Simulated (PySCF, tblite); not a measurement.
# C₅H₁₂AlAsO: geometry, infrared bands and NMR shifts

What infrared bands and NMR shifts should C₅H₁₂AlAsO (`[H][As@OH24+]([H])([H])[Al@H-]([C]#CC)[O]CC`) show?

Programs: tblite 0.8.0 and PySCF 2.14.0, with density-fitted response routines of our own. Each step states its level of theory. These are calculated values for one molecule in the gas phase, unless marked as measured. Atoms count from 0, in the outputs and in this text.

### Step 1. The starting structure

20 atoms, charge 0, multiplicity 1; geometry from: force field or distance geometry start.

Bonds of the start (Å): C0–C1 1.49, C1–C2 1.21, C2–Al3 1.96, Al3–As4 2.43, Al3–O5 1.82, O5–C6 1.38, C6–C7 1.52, C0–H8 1.09, C0–H9 1.10, C0–H10 1.12, Al3–H11 1.62, As4–H12 1.56, As4–H13 1.56, As4–H14 1.57, C6–H15 1.11, C6–H16 1.11, C7–H17 1.12, C7–H18 1.13, C7–H19 1.10.

### Step 2. Relaxing the molecule with GFN2-xTB

What the job is given:

```
{"job": {"kind": "relax", "xc": "GFN2-xTB", "basis": "xTB"}, "charge": 0, "multiplicity": 1}
C      3.137800    -2.226100     0.208900
C      2.132200    -1.132000     0.237000
C      1.337500    -0.227200     0.291200
Al     0.054100     1.255200     0.369300
As     0.898100     3.099300    -0.963700
O     -1.551500     0.618200    -0.189700
C     -1.969200    -0.530900     0.440700
C     -3.313500    -0.894800    -0.157600
H      2.764900    -3.058200     0.814500
H      3.322400    -2.462500    -0.850200
H      4.111700    -1.873200     0.631100
H     -0.113300     1.772500     1.894400
H      0.784200     4.392300    -0.091700
H      0.103400     3.162900    -2.299000
H      2.410100     2.813900    -1.260900
H     -1.214700    -1.324900     0.236300
H     -2.024600    -0.451000     1.543700
H     -3.311400    -1.974600    -0.439600
H     -4.092300    -0.679600     0.634900
H     -3.471000    -0.268400    -1.052600
```

Run with:

```console
> OMP_NUM_THREADS=1 python probes_run.py task.json out
```

This one command runs all jobs of the session in turn.

Output:

```text
step      E/eV     max force
  0    -659.64814    3.285
  1    -660.03636    2.965
  2    -660.24944    4.086
  3    -660.62140    1.369
  4    -660.84694    1.213
  5    -661.05050    0.879
  6    -661.10786    0.668
  7    -661.15226    0.418
  8    -661.16766    0.372
  9    -661.17937    0.278
 10    -661.18825    0.277
 11    -661.20033    0.351
 12    -661.21588    0.490
 13    -661.23576    0.446
 14    -661.25489    0.336
 15    -661.26980    0.240
 16    -661.28129    0.348
 17    -661.29282    0.358
 18    -661.30636    0.314
 19    -661.32103    0.301
 20    -661.33519    0.321
 21    -661.35051    0.387
 22    -661.37114    0.320
 23    -661.40128    0.461
 24    -661.43969    0.597
 25    -661.47628    0.519
 26    -661.50652    0.381
 27    -661.52764    0.415
 28    -661.54569    0.457
 29    -661.56515    0.331
 30    -661.59591    0.413
 31    -661.61555    0.337
 32    -661.63593    0.276
 33    -661.64813    0.271
 34    -661.66152    0.327
 35    -661.67413    0.332
 36    -661.68642    0.378
 37    -661.69884    0.284
 38    -661.71080    0.385
 39    -661.72398    0.352
 40    -661.73776    0.331
 41    -661.75041    0.300
 42    -661.76020    0.204
 43    -661.76706    0.189
 44    -661.77184    0.214
 45    -661.77704    0.257
 46    -661.78272    0.192
 47    -661.78888    0.203
 48    -661.79452    0.193
 49    -661.79910    0.153
 50    -661.80315    0.137
 51    -661.80775    0.167
 52    -661.81246    0.185
 53    -661.81667    0.168
 54    -661.81941    0.123
 55    -661.82161    0.110
 56    -661.82399    0.129
 57    -661.82720    0.133
 58    -661.82954    0.144
 59    -661.83202    0.100
 60    -661.83456    0.122
 61    -661.83766    0.150
 62    -661.84153    0.172
 63    -661.84613    0.170
 64    -661.85058    0.154
 65    -661.85488    0.159
 66    -661.85963    0.202
 67    -661.86526    0.260
 68    -661.87254    0.325
 69    -661.88285    0.261
 70    -661.89341    0.192
 71    -661.89806    0.188
 72    -661.90349    0.180
 73    -661.90717    0.173
 74    -661.91234    0.160
 75    -661.91940    0.155
 76    -661.92451    0.318
 77    -661.92949    0.230
 78    -661.93461    0.176
 79    -661.94022    0.152
 80    -661.94481    0.177
 81    -661.94974    0.182
 82    -661.95391    0.211
 83    -661.95837    0.174
 84    -661.96207    0.127
 85    -661.96533    0.141
 86    -661.96930    0.209
 87    -661.97519    0.256
 88    -661.98161    0.239
 89    -661.98682    0.200
 90    -661.99043    0.151
 91    -661.99392    0.183
 92    -661.99760    0.254
 93    -662.00172    0.164
 94    -662.00661    0.175
 95    -662.01059    0.198
 96    -662.01610    0.202
 97    -662.02143    0.148
 98    -662.02614    0.212
 99    -662.03011    0.133
100    -662.03303    0.189
101    -662.03506    0.111
102    -662.03637    0.271
103    -662.03832    0.102
104    -662.04073    0.098
105    -662.04332    0.230
106    -662.04566    0.159
107    -662.04727    0.095
108    -662.04848    0.089
109    -662.04935    0.120
110    -662.05000    0.058
111    -662.05054    0.042
112    -662.05094    0.041
113    -662.05134    0.031
114    -662.05165    0.038
115    -662.05190    0.052
116    -662.05230    0.059
117    -662.05305    0.064
118    -662.05401    0.068
119    -662.05478    0.045
120    -662.05515    0.031
121    -662.05532    0.028
122    -662.05545    0.022
123    -662.05559    0.021
124    -662.05571    0.024
125    -662.05583    0.028
126    -662.05596    0.033
127    -662.05612    0.030
128    -662.05633    0.031
129    -662.05656    0.040
130    -662.05677    0.039
131    -662.05696    0.029
132    -662.05714    0.026
133    -662.05733    0.027
134    -662.05754    0.034
135    -662.05773    0.036
136    -662.05788    0.027
137    -662.05799    0.020
138    -662.05807    0.020
139    -662.05815    0.023
140    -662.05825    0.023
141    -662.05835    0.024
142    -662.05845    0.022
143    -662.05856    0.025
144    -662.05867    0.024
145    -662.05880    0.026
146    -662.05894    0.034
147    -662.05907    0.031
148    -662.05918    0.020
149    -662.05925    0.016
150    -662.05930    0.015
151    -662.05935    0.016
152    -662.05941    0.016
153    -662.05946    0.014
154    -662.05950    0.013
155    -662.05953    0.010
```

The steps of the relaxation: (not every step is listed)

```
step  energy from step 0 (eV)  largest force (eV/Å)
   0                   0.0000                3.2851
   1                  -0.3882                2.9654
   2                  -0.6013                4.0859
   3                  -0.9733                1.3694
   4                  -1.1988                1.2134
   5                  -1.4024                0.8792
   6                  -1.4597                0.6675
   7                  -1.5041                0.4182
   8                  -1.5195                0.3722
  22                  -1.7230                0.3196
  36                  -2.0383                0.3775
  50                  -2.1550                0.1374
  64                  -2.2024                0.1542
  78                  -2.2865                0.1762
  92                  -2.3495                0.2536
 106                  -2.3975                0.1588
 120                  -2.4070                0.0306
 134                  -2.4094                0.0337
 148                  -2.4110                0.0203
 150                  -2.4112                0.0153
 151                  -2.4112                0.0156
 152                  -2.4113                0.0157
 153                  -2.4113                0.0138
 154                  -2.4114                0.0131
 155                  -2.4114                0.0100
```

Distances of close pairs at the start and the end, largest changes first:

```
   bond  before (Å)  after (Å)  change (Å)
Al3–As4       2.427      2.677      +0.250
 Al3–O5       1.816      1.651      -0.164
As4–H14       1.567      1.485      -0.082
As4–H12       1.564      1.491      -0.073
Al3–H11       1.619      1.547      -0.072
As4–H13       1.555      1.512      -0.044
 C7–H18       1.132      1.090      -0.042
  C0–C1       1.486      1.450      -0.036
```

The end geometry stands in the next job.

### Step 3. Infrared spectrum with GFN2-xTB

What the job is given:

```
{"job": {"kind": "ir", "xc": "GFN2-xTB", "basis": "xTB"}, "charge": 0, "multiplicity": 1}
C      4.052833    -1.937464     0.039385
C      2.838456    -1.209971     0.353779
C      1.822602    -0.596463     0.614238
Al     0.204780     0.381353     1.090589
As     0.170279     1.919234    -1.100317
O     -1.329363    -0.217546     0.972648
C     -2.627019    -0.654111     0.713713
C     -3.229261     0.114307    -0.457623
H      3.996698    -2.950033     0.440472
H      4.190995    -1.994178    -1.040993
H      4.914784    -1.432934     0.476977
H      0.287588     1.653136     1.967226
H     -0.753557     2.982958    -0.612758
H      0.069352     2.474585    -2.502528
H      1.335671     2.797012    -0.821005
H     -2.604376    -1.726410     0.482458
H     -3.241783    -0.506469     1.610666
H     -4.228210    -0.252106    -0.678057
H     -3.279418     1.175387    -0.214169
H     -2.596200    -0.009609    -1.337739
```

Output:

```text
mode    cm-1     km/mol
  1     -21.4      0.02
  2      17.3      0.27
  3      34.4      0.55
  4      47.3      0.38
  5      55.4      1.08
  6     103.7      0.89
  7     113.6      1.77
  8     124.3      3.28
  9     136.6      0.45
 10     143.8      1.10
 11     156.3      1.90
 12     195.2     21.14
 13     213.1     19.14
 14     262.0      9.02
 15     322.1      0.22
 16     326.1      0.85
 17     418.6     19.93
 18     458.4     29.28
 19     537.1    351.87
 20     609.3     52.00
 21     711.1    216.82
 22     834.3      4.10
 23     961.7    363.90
 24     986.2      3.01
 25    1000.2    114.49
 26    1014.0      2.23
 27    1014.7      5.83
 28    1023.4    110.74
 29    1051.0      1.50
 30    1087.2      6.06
 31    1151.6      3.31
 32    1220.4    286.17
 33    1254.5      0.22
 34    1334.6      0.88
 35    1383.3      0.91
 36    1390.1      3.84
 37    1456.2      5.71
 38    1456.6      4.75
 39    1471.1      5.59
 40    1480.8      2.90
 41    1482.2      1.58
 42    1760.7    262.12
 43    1847.7    828.08
 44    1990.5    595.35
 45    2030.9    472.25
 46    2242.9    215.82
 47    2893.5     42.86
 48    2913.7     57.84
 49    2987.5     52.35
 50    2992.4     25.18
 51    2994.0     24.36
 52    3002.6     32.78
 53    3007.9     37.61
 54    3043.3     39.12
```

Which atoms move in the most intense modes:

```
cm⁻¹  km/mol                         atoms
 537   351.9                      H11 83 %
 711   216.8   Al3 41 %, H11 31 %, C6 15 %
 962   363.9  H13 38 %, H14 30 %, H12 29 %
1220   286.2              O5 54 %, C6 37 %
1761   262.1                      H11 96 %
1848   828.1                      H13 99 %
1990   595.4                      H12 96 %
2031   472.2                      H14 96 %
```

### Step 4. Shielding tensors: PBE0/pcSseg-1

Settings changed since step 3:

```diff
@@ -1,2 +1,2 @@
-{"job": {"kind": "ir", "xc": "GFN2-xTB", "basis": "xTB"}, "charge": 0, "multiplicity": 1}
+{"job": {"kind": "nmr", "xc": "PBE0", "basis": "pcSseg-1"}, "charge": 0, "multiplicity": 1}
 C      4.052833    -1.937464     0.039385
```

Level: GIAO PBE0/pcSseg-1 NMR shielding, non-relativistic, gas phase.

Output:

```text
coarse grid: 74432 points
cycle   1  E = -2750.0947536186  dE = -1.605e-01  |g| = 1.101e+00  |ddm| = 4.199e+00
cycle   2  E = -2749.7693772122  dE =  3.254e-01  |g| = 1.596e+00  |ddm| = 2.422e+00
cycle   3  E = -2750.2424934958  dE = -4.731e-01  |g| = 3.489e-01  |ddm| = 1.856e+00
cycle   4  E = -2750.2642600430  dE = -2.177e-02  |g| = 9.045e-02  |ddm| = 3.050e-01
cycle   5  E = -2750.2649766524  dE = -7.166e-04  |g| = 6.421e-02  |ddm| = 1.116e-01
cycle   6  E = -2750.2659784001  dE = -1.002e-03  |g| = 1.289e-02  |ddm| = 5.239e-02
cycle   7  E = -2750.2660183722  dE = -3.997e-05  |g| = 2.183e-03  |ddm| = 1.510e-02
cycle   8  E = -2750.2660195480  dE = -1.176e-06  |g| = 6.403e-04  |ddm| = 2.647e-03
final grid: 156680 points
cycle   9  E = -2750.2660796396  dE = -5.920e-08  |g| = 6.824e-04  |ddm| = 3.265e-03
cycle  10  E = -2750.2660796074  dE =  3.226e-08  |g| = 7.789e-04  |ddm| = 1.217e-03
cycle  11  E = -2750.2660797542  dE = -1.468e-07  |g| = 1.570e-04  |ddm| = 6.556e-04
cycle  12  E = -2750.2660797602  dE = -5.983e-09  |g| = 2.094e-05  |ddm| = 1.284e-04
cycle  13  E = -2750.2660797603  dE = -8.731e-11  |g| = 7.488e-06  |ddm| = 2.023e-05
converged SCF energy = -2750.2660797603

GIAO shielding tensors (ppm)
atom      isotropic    diamagn.    paramagn.     s11        s22        s33       span
  0 C      180.509     251.308     -70.799    171.743    172.381    197.403     25.660
  1 C       76.805     275.318    -198.513    -24.188    -18.872    273.474    297.662
  2 C       88.879     254.321    -165.442     -0.617      0.788    266.465    267.082
  3 Al     474.799     799.098    -324.298    424.993    481.495    517.910     92.918
  4 As    1936.524    2880.034    -943.510   1862.913   1968.326   1978.334    115.421
  5 O      270.235     404.354    -134.119    217.980    258.228    334.498    116.519
  6 C      122.005     238.724    -116.718     91.301    108.093    166.621     75.320
  7 C      164.210     250.057     -85.847    148.333    162.384    181.914     33.581
  8 H       29.678      27.447       2.231     24.577     27.929     36.527     11.951
  9 H       29.763      30.053      -0.291     24.604     28.522     36.162     11.559
 10 H       29.693      25.881       3.812     24.613     28.001     36.465     11.851
 11 H       27.512      31.283      -3.771     24.402     25.587     32.546      8.145
 12 H       29.042      31.078      -2.036     22.440     23.378     41.308     18.868
 13 H       28.133      29.218      -1.085     20.951     22.016     41.433     20.483
 14 H       29.162      30.711      -1.548     22.237     23.247     42.003     19.765
 15 H       27.255      29.449      -2.195     21.910     26.882     32.972     11.062
 16 H       27.252      27.525      -0.273     21.899     26.663     33.193     11.294
 17 H       30.655      27.494       3.161     26.730     27.492     37.742     11.012
 18 H       30.325      30.950      -0.625     27.044     29.848     34.082      7.038
 19 H       30.327      32.846      -2.519     26.766     30.464     33.750      6.985
```

Wall time 94 s (1 thread of Arm Neoverse N1, shared host); peak memory 0.97 GiB.

The references, computed at this level on geometries of the same kind, shield at (ppm): 1H TMS 31.72, 13C TMS 186.9, 17O H2O 336.1, 27Al AlH4- 490.0, 75As AsH3 1989. Their shielding less the atom's gives the shift. The references are single molecules in the gas phase, so shifts against H2O, NH3, PH3, H3PO4 or CFCl3 are not on the usual liquid scales and can be off by tens of ppm. Shifts against hydride references such as AlH4− lie on their own scale. Atoms listed in one row are averaged.

```
        atoms                                  environment  σ (ppm)  δ (ppm)
           C1                         carbon bonded to 2 C     76.8    110.1
           C2                       carbon bonded to C, Al     88.9     98.0
           C6                   carbon bonded to C, O, 2 H    122.0     64.9
           C7                      carbon bonded to C, 3 H    164.2     22.7
           C0                      carbon bonded to C, 3 H    180.5      6.4
          H16          hydrogen on a carbon bonded to C, O    27.25     4.47
          H15          hydrogen on a carbon bonded to C, O    27.25     4.46
          H11  hydrogen on an aluminium bonded to C, As, O    27.51     4.21
          H13          hydrogen on an arsenic bonded to Al    28.13     3.58
          H12          hydrogen on an arsenic bonded to Al    29.04     2.67
          H14          hydrogen on an arsenic bonded to Al    29.16     2.55
  H8, H9, H10             hydrogen on a carbon bonded to C    29.71     2.01
H17, H18, H19             hydrogen on a carbon bonded to C    30.44     1.28
          Al3              aluminium bonded to C, As, O, H    474.8     15.2
          As4                    arsenic bonded to Al, 3 H     1937       52
           O5                       oxygen bonded to C, Al    270.2     65.8
```

Charges from the same density, by scheme (e):

```
atoms  Mulliken    IAO  Hirshfeld  ESP fit
   C0     -0.17  -0.44      -0.10    -0.57
   C1     -0.07  -0.02      -0.05     0.37
   C2     -0.49  -0.43      -0.26    -0.84
  Al3      0.97   0.84       0.43     1.14
  As4     -0.24   0.21       0.22     0.07
   O5     -0.76  -0.67      -0.30    -0.65
   C6      0.11  -0.02       0.01     0.26
   C7     -0.33  -0.43      -0.13    -0.37
```

Mayer bond orders: C0–C1 1.17, C1–C2 2.40, C2–Al3 0.95, Al3–As4 0.16, Al3–O5 0.89, O5–C6 0.89, C6–C7 1.06.

### Step 5. Outcome

| quantity | value |
| --- | --- |
| strongest single infrared mode (GFN2-xTB) | 1848 cm⁻¹, 828 km/mol |
| zero-point energy (GFN2-xTB) | 89.7 kcal/mol |
| 13C shifts against TMS (PBE0/pcSseg-1) | 110.1, 98.0, 64.9, 22.7, 6.4 ppm |
| 1H shifts against TMS (PBE0/pcSseg-1, means over atoms taken as alike) | 4.47, 4.46, 4.21, 3.58, 2.67, 2.55, 2.01, 1.28 ppm |
| 27Al shifts against AlH4- (PBE0/pcSseg-1) | 15.2 ppm |
| 75As shifts against AsH3 (PBE0/pcSseg-1) | 52 ppm |
| 17O shifts against H2O (PBE0/pcSseg-1) | 65.8 ppm |

The optimisation took 155 steps and gained 2.411 eV; among the close pairs (by a distance rule), Al3–As4 changed most, from 2.427 to 2.677 Å. The lowest mode is imaginary (21i cm⁻¹), so the xTB geometry is not a minimum. The strongest single mode, at 1848 cm⁻¹, moves mainly H13. GFN2-xTB is a fitted tight-binding method: band positions and strengths are rough. Its intensities can rank the bands wrongly. At PBE0/pcSseg-1: The largest span, 298 ppm, is at C1, where the paramagnetic term is -199 ppm. Spin-orbit coupling is left out, which matters for shieldings and couplings at and beside the heavy atoms.
